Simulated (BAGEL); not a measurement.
# AlBNH4F (SMILES [NH2][AlH][BH]F): HF/3-21G (density fitting with qzvpp-jkfit)

Aim: the energy change on altering one bond length of AlBNH4F at HF/3-21G (density fitting with qzvpp-jkfit), from 2 runs. 

The results are computed with BAGEL 1.2.2.

4 further runs of the same task are left out: 4 set aside as unsound or not needed. Runs told in other sessions of the task aren't counted.

## (1) The system as given

AlBNH4F: 8 atoms, total charge 0, spin state singlet. SMILES: `[NH2][AlH][BH]F`. The shape is that of a PBE0-D4/def2-TZVP optimisation. This is one conformer, not always the lowest.

Bond lengths: N1–Al2 1.770 Å, Al2–B3 2.169 Å, B3–F4 1.330 Å, N1–H5 1.008 Å, N1–H6 1.008 Å, Al2–H7 1.590 Å, B3–H8 1.208 Å. Angles: N1–Al2–B3 116.8°, Al2–B3–F4 118.5°, N1–Al2–H7 116.9°, B3–Al2–H7 126.3°, Al2–N1–H5 125.6°, Al2–N1–H6 124.3°, Al2–B3–H8 127.4°, F4–B3–H8 114.1°, H5–N1–H6 110.2°.

## (2) A single-point energy at HF/3-21G (density fitting with qzvpp-jkfit)

job.json reads:

```json
{ "bagel" : [

{
  "title" : "molecule",
  "basis" : "3-21g",
  "df_basis" : "qzvpp-jkfit",
  "angstrom" : true,
  "geometry" : [
    { "atom" : "N", "xyz" : [      -1.034900,       1.238000,       0.178100 ] },
    { "atom" : "Al", "xyz" : [       0.358400,       0.247200,       0.637000 ] },
    { "atom" : "B", "xyz" : [       0.824000,      -1.438600,      -0.645900 ] },
    { "atom" : "F", "xyz" : [       0.022100,      -1.693000,      -1.675500 ] },
    { "atom" : "H", "xyz" : [      -1.365500,       2.050100,       0.674400 ] },
    { "atom" : "H", "xyz" : [      -1.614500,       1.063500,      -0.627700 ] },
    { "atom" : "H", "xyz" : [       1.149400,       0.679500,       1.946200 ] },
    { "atom" : "H", "xyz" : [       1.753200,      -2.203800,      -0.542400 ] }
  ]
},

{
  "title" : "hf"
},

{
  "title" : "print",
  "file" : "orbitals.molden",
  "orbitals" : true
}

]}
```

Launch:

```bash
$ BAGEL_NUM_THREADS=1 BAGEL job.json > job.out
```

Standard output:

```text
* using 1 threads per process

  ===============================================================
  ===============================================================

  *** Geometry ***

  { "atom" : "N", "xyz" : [     -1.955678,      2.339481,      0.336560 ] },
  { "atom" : "Al", "xyz" : [      0.677278,      0.467140,      1.203756 ] },
  { "atom" : "B", "xyz" : [      1.557134,     -2.718560,     -1.220574 ] },
  { "atom" : "F", "xyz" : [      0.041763,     -3.199306,     -3.166236 ] },
  { "atom" : "H", "xyz" : [     -2.580421,      3.874128,      1.274431 ] },
  { "atom" : "H", "xyz" : [     -3.050963,      2.009724,     -1.186181 ] },
  { "atom" : "H", "xyz" : [      2.172051,      1.284069,      3.677785 ] },
  { "atom" : "H", "xyz" : [      3.313068,     -4.164578,     -1.024987 ] },

  Number of auxiliary basis functions:      429

  Since a DF basis is specified, we compute 2- and 3-index integrals:
    o Being stored without compression. Storage requirement is 0.008 GB

  Number of basis functions:       48
  Number of electrons      :       38

    * METHOD: MOLECULE                             0.11

  *** RHF ***

  === Nuclear Repulsion ===
   128.7017804164

      * DIIS with orbital gradients will be used.

  === RHF iteration (3-21g) ===
      0       -420.37655660          0.03364940           0.02
      1       -420.50402320          0.02114393           0.02
      2       -420.56887517          0.00170862           0.02
      3       -420.57002442          0.00020413           0.02
      4       -420.57005011          0.00004334           0.02
      5       -420.57005112          0.00001638           0.02
      6       -420.57005120          0.00000438           0.02
      7       -420.57005120          0.00000097           0.02
      8       -420.57005120          0.00000028           0.02
      9       -420.57005120          0.00000011           0.02
     10       -420.57005120          0.00000005           0.02
     11       -420.57005120          0.00000002           0.02
     12       -420.57005120          0.00000001           0.02
    * SCF iteration converged.

    * Permanent dipole moment:
           (    0.241671,    -0.350593,    -0.087529) a.u.

    * METHOD: HF                                   0.34

    * METHOD: PRINT                                0.00

  ===============================================================
```

It took 0.6 s on 1 thread of Arm Neoverse V2, shared host.

## (3) The distorted shape at the same level

hf.json reads:

```json
{ "bagel" : [

{
  "title" : "molecule",
  "basis" : "3-21g",
  "df_basis" : "qzvpp-jkfit",
  "angstrom" : true,
  "geometry" : [
    { "atom" : "N", "xyz" : [   -1.778266,    1.850165,    0.095299 ] },
    { "atom" : "Al", "xyz" : [   -0.384966,    0.859365,    0.554199 ] },
    { "atom" : "B", "xyz" : [    0.080634,   -0.826435,   -0.728701 ] },
    { "atom" : "F", "xyz" : [   -0.721266,   -1.080835,   -1.758301 ] },
    { "atom" : "H", "xyz" : [   -2.108866,    2.662265,    0.591599 ] },
    { "atom" : "H", "xyz" : [   -2.357866,    1.675665,   -0.710501 ] },
    { "atom" : "H", "xyz" : [    0.406034,    1.291665,    1.863399 ] },
    { "atom" : "H", "xyz" : [    1.753200,   -2.203800,   -0.542400 ] }
  ]
},
{ "title" : "hf" },
{ "title" : "print", "file" : "orbitals.molden", "orbitals" : true }

]}
```

Launch:

```bash
$ BAGEL_NUM_THREADS=1 BAGEL hf.json > hf.out
```

Standard output:

```text
* using 1 threads per process

  ===============================================================
  ===============================================================

  *** Geometry ***

  { "atom" : "N", "xyz" : [     -3.360436,      3.496305,      0.180089 ] },
  { "atom" : "Al", "xyz" : [     -0.727480,      1.623964,      1.047284 ] },
  { "atom" : "B", "xyz" : [      0.152376,     -1.561736,     -1.377045 ] },
  { "atom" : "F", "xyz" : [     -1.362995,     -2.042482,     -3.322707 ] },
  { "atom" : "H", "xyz" : [     -3.985179,      5.030952,      1.117960 ] },
  { "atom" : "H", "xyz" : [     -4.455721,      3.166548,     -1.342652 ] },
  { "atom" : "H", "xyz" : [      0.767293,      2.440893,      3.521314 ] },
  { "atom" : "H", "xyz" : [      3.313068,     -4.164578,     -1.024987 ] },

  Number of auxiliary basis functions:      429

  Since a DF basis is specified, we compute 2- and 3-index integrals:
    o Being stored without compression. Storage requirement is 0.008 GB

  Number of basis functions:       48
  Number of electrons      :       38

    * METHOD: MOLECULE                             0.11

  *** RHF ***

  === Nuclear Repulsion ===
   126.4171400366

      * DIIS with orbital gradients will be used.

  === RHF iteration (3-21g) ===
      0       -420.24358030          0.03378084           0.02
      1       -420.37731651          0.02162855           0.02
      2       -420.44527326          0.00204591           0.02
      3       -420.44716900          0.00043401           0.02
      4       -420.44727836          0.00016491           0.02
      5       -420.44728905          0.00004862           0.02
      6       -420.44728977          0.00001441           0.02
      7       -420.44728983          0.00000324           0.02
      8       -420.44728984          0.00000168           0.02
      9       -420.44728984          0.00000044           0.02
     10       -420.44728984          0.00000015           0.02
     11       -420.44728984          0.00000007           0.02
     12       -420.44728984          0.00000003           0.02
     13       -420.44728984          0.00000001           0.02
     14       -420.44728984          0.00000001           0.02
    * SCF iteration converged.

    * Permanent dipole moment:
           (    0.964906,    -1.095295,    -0.159366) a.u.

    * METHOD: HF                                   0.38

    * METHOD: PRINT                                0.00

  ===============================================================
```

Run time: 0.62 s. Hardware: 1 thread of Arm Neoverse V2, shared host.

## (4) What came out

Level: HF/3-21G (density fitting with qzvpp-jkfit).

```
                                                         quantity          value
                                        first shape: total energy  -420.57005 Eh
                                       first shape: dipole moment         1.10 D
                                         first shape: HOMO energy      -10.05 eV
                                         first shape: LUMO energy        1.31 eV
                                       first shape: HOMO–LUMO gap       11.35 eV
                                    distorted shape: total energy  -420.44729 Eh
                                   distorted shape: dipole moment         3.73 D
                                     distorted shape: HOMO energy       -8.53 eV
                                     distorted shape: LUMO energy        0.83 eV
                                   distorted shape: HOMO–LUMO gap        9.37 eV
energy change with the B3–H8 bond stretched from 1.208 to 2.175 Å       3.341 eV
```

With the B3–H8 bond stretched from 1.208 to 2.175 Å the energy rises by 3.34 eV (77 kcal/mol). The first shape isn't relaxed at this level, so the change isn't measured from a minimum. A restricted reference can't describe the breaking bond well at this length.
